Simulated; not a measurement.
ZrB: the effect of functional

ZrB:

```
Zr B
1.0
     0.00000    2.35560    2.35560
     2.35560    0.00000    2.35560
     2.35560    2.35560    0.00000
Zr B
1 1
Direct
  0.00000 0.00000 0.00000
  0.50000 0.50000 0.50000
```

The cell isn't the ideal one: volume scaled by 1.04.

Alike in all runs:

* Program: an electronic-structure code
* Task: single point
* Potentials or basis: built-in PAW
* k mesh: 10 × 10 × 10
* Occupations: fermi-dirac, width 0.05 eV
* Spin: no spin polarisation

| functional | cutoff | pressure (GPa) |
| --- | --- | --- |
| LDA | 420 eV (not typed: the program's choice for these potentials) | 15.2 |
| PBEsol | 420 eV (not typed: the program's choice for these potentials) | 19.1 |
| r2SCAN | 500 eV (not typed: the program's choice for these potentials) | ? |

What does the run with functional r2SCAN give?

Pressure 25.8 GPa.

Caveats: the PAW data sets come from PBE, with cores solved anew for the run's functional, which leaves a small shift of forces and pressure.

Runs at the PBE level aren't shown here.

Wall-clock times with 2 atoms in the input: PBEsol single point, 0.7 s; LDA single point, 0.87 s; r2SCAN single point, 1.4 s. They ran on 2 threads of Arm Neoverse V1. This isn't a like-for-like benchmark. The hosts were shared with other jobs. The program was a development build.
